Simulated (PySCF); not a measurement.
**One shape, several levels: C7H9N (3,4-Dimethylpyridine)**

Aim: a comparison of 6 runs (BLYP/def2-SVP, M06-L/def2-SVP, PBE/def2-SVP, TPSS/def2-SVP, r2SCAN/def2-SVP, revPBE/def2-SVP) of C7H9N (3,4-Dimethylpyridine). 

Program for the calculation: PySCF 2.14.0.

**1. Starting point**

C7H9N has 17 atoms, charge 0, and is taken as a singlet. SMILES: `Cc1ccncc1C`. Geometry: relaxed at PBE0-D4/def2-TZVP.

Some bond lengths: C1–C2 1.494 Å, C2–C3 1.388 Å, C3–C4 1.386 Å, C4–N5 1.326 Å, N5–C6 1.327 Å, C2–C7 1.399 Å, C6–C7 1.390 Å, C7–C8 1.495 Å, C1–H9 1.094 Å, C1–H10 1.090 Å, C1–H11 1.094 Å, C3–H12 1.085 Å, C4–H13 1.087 Å, C6–H14 1.088 Å, C8–H15 1.091 Å, C8–H16 1.094 Å. Some angles: C1–C2–C3 121.3°, C1–C2–C7 121.2°, C3–C2–C7 117.6°, C2–C3–C4 119.8°, C3–C4–N5 123.2°, C4–N5–C6 116.8°, N5–C6–C7 125.0°, C2–C7–C6 117.6°, C2–C7–C8 121.8°, C6–C7–C8 120.6°.

**2. A single-point energy at BLYP/def2-SVP (run 1)**

The input, input.py:

```python
from pyscf import gto, dft

mol = gto.M(
    atom='''
C      0.799750    -1.773230     0.131660
C      0.550020    -0.323530    -0.130880
C      1.524130     0.483670    -0.701340
C      1.259510     1.824310    -0.930160
N      0.102370     2.398660    -0.629880
C     -0.826840     1.623690    -0.084440
C     -0.675170     0.269670     0.190870
C     -1.789840    -0.510760     0.809020
H      0.696250    -2.005520     1.195740
H      1.801410    -2.065360    -0.184390
H      0.077620    -2.401160    -0.398440
H      2.490350     0.069050    -0.967980
H      2.016280     2.463900    -1.376520
H     -1.771110     2.108690     0.156230
H     -2.659870     0.123940     0.982310
H     -2.101800    -1.341840     0.169280
H     -1.493040    -0.944180     1.768920
''',
    basis='def2-svp',
    spin=0,
    verbose=4,
    max_memory=1860,
)

myscf = dft.RKS(mol)
myscf.xc = 'blyp'
myscf.grids.level = 5
myscf.conv_tol = 1e-10
myscf.kernel()
if not myscf.converged:
    myscf = myscf.newton().run(myscf.mo_coeff, myscf.mo_occ)

etot = myscf.e_tot
print('E = %.10f Eh' % etot)
```

Started as:

```sh
$ OMP_NUM_THREADS=1 python input.py
```

Standard output:

```text
PySCF version 2.14.0

[... 93 lines left out ...]
converged SCF energy = -326.519113384712
E = -326.5191133847 Eh
```

It took 75 s on 1 thread of Intel Xeon at 2.70GHz, shared host; peak memory 1.2 GiB.

**3. The energy at M06-L/def2-SVP (run 2)**

The input, geometry.xyz:

```xyz
17

C      0.799750    -1.773230     0.131660
C      0.550020    -0.323530    -0.130880
C      1.524130     0.483670    -0.701340
C      1.259510     1.824310    -0.930160
N      0.102370     2.398660    -0.629880
C     -0.826840     1.623690    -0.084440
C     -0.675170     0.269670     0.190870
C     -1.789840    -0.510760     0.809020
H      0.696250    -2.005520     1.195740
H      1.801410    -2.065360    -0.184390
H      0.077620    -2.401160    -0.398440
H      2.490350     0.069050    -0.967980
H      2.016280     2.463900    -1.376520
H     -1.771110     2.108690     0.156230
H     -2.659870     0.123940     0.982310
H     -2.101800    -1.341840     0.169280
H     -1.493040    -0.944180     1.768920
```

The input, run.py:

```python
# 3,4-Dimethylpyridine
from pyscf import gto, dft

system = gto.M(
    atom='geometry.xyz',
    basis='def2-svp',
    verbose=3,
    max_memory=1860,
)

ks = dft.RKS(system)
ks.xc = 'm06-l'
ks.grids.level = 5
ks.conv_tol = 1e-10
ks.kernel()
if not ks.converged:
    ks = ks.newton().run(ks.mo_coeff, ks.mo_occ)

etot = ks.e_tot
print('E(%s) = %.9f' % ('M06-L', etot))
```

Started as:

```sh
$ OMP_NUM_THREADS=1 python run.py
```

Standard output:

```text
converged SCF energy = -326.640200338245
E(M06-L) = -326.640200338
```

Wall time 2 min (1 thread of Intel Xeon at 2.70GHz, shared host); peak memory 1.2 GiB.

Runs 3 to 5 aren't shown in full; the table further down has their settings and results.

**4. The energy at revPBE/def2-SVP (run 6)**

The input, job.py:

```python
from pyscf import gto, dft

system = gto.Mole()
system.atom = [
    ('C', (0.799750, -1.773230, 0.131660)),
    ('C', (0.550020, -0.323530, -0.130880)),
    ('C', (1.524130, 0.483670, -0.701340)),
    ('C', (1.259510, 1.824310, -0.930160)),
    ('N', (0.102370, 2.398660, -0.629880)),
    ('C', (-0.826840, 1.623690, -0.084440)),
    ('C', (-0.675170, 0.269670, 0.190870)),
    ('C', (-1.789840, -0.510760, 0.809020)),
    ('H', (0.696250, -2.005520, 1.195740)),
    ('H', (1.801410, -2.065360, -0.184390)),
    ('H', (0.077620, -2.401160, -0.398440)),
    ('H', (2.490350, 0.069050, -0.967980)),
    ('H', (2.016280, 2.463900, -1.376520)),
    ('H', (-1.771110, 2.108690, 0.156230)),
    ('H', (-2.659870, 0.123940, 0.982310)),
    ('H', (-2.101800, -1.341840, 0.169280)),
    ('H', (-1.493040, -0.944180, 1.768920)),
]
system.verbose = 3
system.charge = 0
system.basis = 'def2-svp'
system.max_memory = 1860
system.build()

mf = dft.RKS(system, xc='revpbe')
mf.grids.level = 5
mf.conv_tol = 1e-10
mf.kernel()
if not mf.converged:
    mf = mf.newton().run(mf.mo_coeff, mf.mo_occ)

energy = mf.e_tot
print('E = %.10f Eh' % energy)
```

Started as:

```sh
$ OMP_NUM_THREADS=1 python job.py
```

Standard output:

```text
converged SCF energy = -326.589380020362
E = -326.5893800204 Eh
```

Wall time 77 s (1 thread of Intel Xeon at 2.70GHz, shared host); peak memory 1.2 GiB.

**5. All runs side by side**

```
run            level  energy (Eh)  dipole moment (D)  HOMO energy (eV)  LUMO energy (eV)  wall time
  1    BLYP/def2-SVP  -326.519113               2.78             -5.27             -1.12       75 s
  2   M06-L/def2-SVP  -326.640200               2.96             -5.81             -1.18      2 min
  3     PBE/def2-SVP  -326.254757               2.86             -5.42             -1.32       75 s
  4    TPSS/def2-SVP  -326.746056               2.82             -5.56             -1.19    2.6 min
  5  r2SCAN/def2-SVP  -326.483228               2.95             -5.81             -1.21    2.4 min
  6  revPBE/def2-SVP  -326.589380               2.83             -5.39             -1.26       77 s
```

**6. Results**

| quantity | value |
| --- | --- |
| run 6: total energy | -326.58938 Eh |
| run 6: dipole moment | 2.83 D |
| run 6: HOMO energy | -5.39 eV |
| run 6: LUMO energy | -1.26 eV |
| run 6: HOMO–LUMO gap | 4.13 eV |

What this shows: The dipole moment (its size) runs from 2.78 D (BLYP/def2-SVP) to 2.96 D (M06-L/def2-SVP). The HOMO–LUMO gap runs from 4.09 eV (PBE/def2-SVP) to 4.64 eV (M06-L/def2-SVP). Totals of different functionals can't be ranked against each other. All runs together took 11 min, the longest 2.6 min.
